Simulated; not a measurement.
# Alloy of GaP and AlP (3 of 48 Ga sites exchanged), 96 atoms

Wanted: the relaxed alloy cell and its gap (PBEsol and HSE06).

Program: an electronic-structure code, PAW, plane waves. These are calculated values, not measurements.

### 1 The starting cell

96 atoms (45 Ga, 3 Al, 48 P); a = 11.505 Å, b = 13.285 Å, c = 12.634 Å, α = 90.00°, β = 90.00°, γ = 90.00°. All atoms were shaken off their sites by about 0.02 Å along each axis.

Plan of the steps: (2) PBEsol cell relaxation at the single k point (¼, ¼, ¼), on 1 × NVIDIA GB300 Max-Q with 8 threads of Arm Neoverse-V2; (3) HSE06 single point at the Γ point alone, on 1 × NVIDIA GB300 Max-Q with 8 threads of Arm Neoverse-V2.

### 2 Relaxing cell and atoms with PBEsol

File in.yaml:

```yaml
crystal:
  lattice:
    - [11.505460, 0.000000, 0.000000]
    - [-0.000002, 13.285363, 0.000000]
    - [0.000000, 0.000000, 12.634302]
  atoms:
    - { symbol: Ga, position: [0.001965, 0.167332, 0.002190] }
    - { symbol: Ga, position: [0.001889, 0.165985, 0.498580] }
    - { symbol: Ga, position: [0.332082, 0.167366, 0.001127] }
    - { symbol: Ga, position: [0.332469, 0.165472, 0.498365] }
    - { symbol: Ga, position: [0.168159, 0.416793, 0.997418] }
    - { symbol: Ga, position: [0.170390, 0.417092, 0.502105] }
    - { symbol: Ga, position: [0.000442, 0.666587, 0.999073] }
    - { symbol: Ga, position: [0.004699, 0.667475, 0.501427] }
    - { symbol: Ga, position: [0.664236, 0.168834, 0.000275] }
    - { symbol: Ga, position: [0.666476, 0.165926, 0.500434] }
    - { symbol: Ga, position: [0.504883, 0.415840, 0.999991] }
    - { symbol: Ga, position: [0.501629, 0.418336, 0.503724] }
    - { symbol: Ga, position: [0.335767, 0.667348, 0.998886] }
    - { symbol: Ga, position: [0.335210, 0.668301, 0.504097] }
    - { symbol: Ga, position: [0.168429, 0.917973, 0.001576] }
    - { symbol: Ga, position: [0.164086, 0.917513, 0.497694] }
    - { symbol: Ga, position: [0.832598, 0.415227, 0.001927] }
    - { symbol: Ga, position: [0.832987, 0.415095, 0.501535] }
    - { symbol: Ga, position: [0.666547, 0.665422, 0.000139] }
    - { symbol: Ga, position: [0.665017, 0.667877, 0.498277] }
    - { symbol: Ga, position: [0.497540, 0.918492, 0.001030] }
    - { symbol: Ga, position: [0.498999, 0.914578, 0.501619] }
    - { symbol: Ga, position: [0.833607, 0.917851, 0.999709] }
    - { symbol: Ga, position: [0.831768, 0.918447, 0.501555] }
    - { symbol: Ga, position: [0.167302, 0.082778, 0.252445] }
    - { symbol: Ga, position: [0.170139, 0.086487, 0.749220] }
    - { symbol: Ga, position: [0.001376, 0.334913, 0.751070] }
    - { symbol: Ga, position: [0.501706, 0.084215, 0.252288] }
    - { symbol: Ga, position: [0.499986, 0.084395, 0.750512] }
    - { symbol: Ga, position: [0.331798, 0.332202, 0.747839] }
    - { symbol: Ga, position: [0.165766, 0.587420, 0.250543] }
    - { symbol: Ga, position: [0.001177, 0.830799, 0.249599] }
    - { symbol: Ga, position: [0.999780, 0.834751, 0.751929] }
    - { symbol: Ga, position: [0.832686, 0.083044, 0.249721] }
    - { symbol: Ga, position: [0.832874, 0.081740, 0.747707] }
    - { symbol: Ga, position: [0.669388, 0.334646, 0.246396] }
    - { symbol: Ga, position: [0.667066, 0.334696, 0.754398] }
    - { symbol: Ga, position: [0.500770, 0.583569, 0.250750] }
    - { symbol: Ga, position: [0.498238, 0.583981, 0.747612] }
    - { symbol: Ga, position: [0.334098, 0.832770, 0.250001] }
    - { symbol: Ga, position: [0.333599, 0.832285, 0.753363] }
    - { symbol: Ga, position: [0.833616, 0.584582, 0.251886] }
    - { symbol: Ga, position: [0.834449, 0.583080, 0.748916] }
    - { symbol: Ga, position: [0.664348, 0.835212, 0.252292] }
    - { symbol: Ga, position: [0.669880, 0.835511, 0.749099] }
    - { symbol: Al, position: [0.999592, 0.333617, 0.250024] }
    - { symbol: Al, position: [0.331366, 0.332912, 0.249644] }
    - { symbol: Al, position: [0.164057, 0.581123, 0.750174] }
    - { symbol: P, position: [0.997710, 0.167072, 0.187615] }
    - { symbol: P, position: [0.998004, 0.166963, 0.688548] }
    - { symbol: P, position: [0.332086, 0.167983, 0.186461] }
    - { symbol: P, position: [0.333789, 0.166833, 0.684907] }
    - { symbol: P, position: [0.165719, 0.416206, 0.188568] }
    - { symbol: P, position: [0.166729, 0.417241, 0.685346] }
    - { symbol: P, position: [0.999414, 0.666405, 0.189592] }
    - { symbol: P, position: [0.995964, 0.666052, 0.689874] }
    - { symbol: P, position: [0.666198, 0.168412, 0.187029] }
    - { symbol: P, position: [0.662860, 0.169506, 0.688170] }
    - { symbol: P, position: [0.500587, 0.418480, 0.186793] }
    - { symbol: P, position: [0.499023, 0.415944, 0.684912] }
    - { symbol: P, position: [0.333245, 0.666023, 0.188612] }
    - { symbol: P, position: [0.337765, 0.667488, 0.685815] }
    - { symbol: P, position: [0.166663, 0.917258, 0.185726] }
    - { symbol: P, position: [0.164367, 0.915313, 0.684680] }
    - { symbol: P, position: [0.831436, 0.417778, 0.189869] }
    - { symbol: P, position: [0.835186, 0.418910, 0.687769] }
    - { symbol: P, position: [0.668100, 0.667997, 0.184600] }
    - { symbol: P, position: [0.664734, 0.664872, 0.689541] }
    - { symbol: P, position: [0.501719, 0.914233, 0.187803] }
    - { symbol: P, position: [0.501961, 0.917530, 0.689800] }
    - { symbol: P, position: [0.835079, 0.917765, 0.184434] }
    - { symbol: P, position: [0.834309, 0.918867, 0.688414] }
    - { symbol: P, position: [0.167773, 0.080266, 0.434439] }
    - { symbol: P, position: [0.168553, 0.080989, 0.934980] }
    - { symbol: P, position: [0.999618, 0.332797, 0.437195] }
    - { symbol: P, position: [0.001297, 0.331176, 0.936006] }
    - { symbol: P, position: [0.500964, 0.083804, 0.437574] }
    - { symbol: P, position: [0.501600, 0.084331, 0.936999] }
    - { symbol: P, position: [0.332704, 0.331143, 0.437083] }
    - { symbol: P, position: [0.332247, 0.336172, 0.934559] }
    - { symbol: P, position: [0.165351, 0.580153, 0.437682] }
    - { symbol: P, position: [0.168643, 0.582486, 0.938546] }
    - { symbol: P, position: [0.001066, 0.833211, 0.437353] }
    - { symbol: P, position: [0.001664, 0.830912, 0.937247] }
    - { symbol: P, position: [0.833370, 0.084011, 0.439138] }
    - { symbol: P, position: [0.830983, 0.083596, 0.937220] }
    - { symbol: P, position: [0.665530, 0.335120, 0.438963] }
    - { symbol: P, position: [0.669043, 0.334280, 0.934663] }
    - { symbol: P, position: [0.503383, 0.584039, 0.438369] }
    - { symbol: P, position: [0.498976, 0.583765, 0.936295] }
    - { symbol: P, position: [0.334139, 0.834519, 0.440720] }
    - { symbol: P, position: [0.338095, 0.832857, 0.936996] }
    - { symbol: P, position: [0.832561, 0.581687, 0.435519] }
    - { symbol: P, position: [0.834004, 0.582531, 0.935506] }
    - { symbol: P, position: [0.665744, 0.835684, 0.436665] }
    - { symbol: P, position: [0.665610, 0.836226, 0.937465] }
  symmetry: { detect: false }
kpoints:
  mp_grid: { grid: [1, 1, 1], shift: [0.25, 0.25, 0.25] }
hamiltonian:
  xc: pbesol
scf:
  occupations: { method: fermi_dirac, width: 0.01 }
relax:
  f_tol: 0.03
  max_steps: 80
  escape_saddle: false
  adjacent_minimum: "off"
  cell: { fix: [alpha, beta, gamma] }
output:
  forces: true
  eigenvalues: true
  populations: true
```

Launch:

```console
> dft run in.yaml --threads 8 --pin off --max-ram 118750MiB --runs-dir r --events-out ev --progress --plain --backend cuda --devices 0,
```

Only the run's report was kept, not its log:

```csv
item,value
plane waves,37821
k points,1
bands,513
electrons,834
SCF iterations of the last step,6
free energy (eV),-205579.0905
E at zero smearing (eV),-205579.0905
Fermi energy (eV),7.657
largest force (eV/Å),0.028 on atom 47
pressure (GPa),0.01
```

Wall time 10 s (1 × NVIDIA GB300 Max-Q with 8 threads of Arm Neoverse-V2, shared host); peak host memory 2.5 GiB.

Step by step (solves on a freshly chosen basis count as rows, and their energies jump a little):

```csv
accepted step,energy change (eV),largest force component (eV/Å),SCF cycles,pressure (GPa)
1,0.000,0.934,9,0.14
2,-0.731,0.321,6,0.09
3,-0.829,0.027,5,0.01
4,-0.829,0.027,6,0.01
```

Largest shifts, less the median shift:

```csv
atom,shift (Å),dx,dy,dz
Ga26,0.057,-0.042,-0.036,0.013
P56,0.057,0.041,0.020,-0.034
Ga36,0.056,-0.032,-0.009,0.046
P73,0.056,-0.012,0.041,0.037
Ga14,0.055,-0.013,-0.013,-0.051
Ga8,0.054,-0.052,-0.003,-0.014
Ga11,0.054,-0.050,0.019,0.002
P92,0.053,-0.052,0.011,0.006
```

|  | before | after | change |
| --- | --- | --- | --- |
| a (Å) | 11.505 | 11.496 | -0.08 % |
| b (Å) | 13.285 | 13.289 | +0.03 % |
| c (Å) | 12.634 | 12.643 | +0.07 % |
| volume (Å³/atom) | 20.117 | 20.119 | +0.01 % |

Bonds in the relaxed cell, counted within a distance cut:

```csv
pair,count,mean (Å),spread (Å),least,most
Al–P,12,2.361,0.006,2.354,2.373
Ga–P,180,2.355,0.005,2.348,2.365
```

Top filled level 6.844 eV, lowest empty level 8.469 eV: 1.63 eV apart at the single k point (¼, ¼, ¼).

(Part 1 of 2 ends here.)
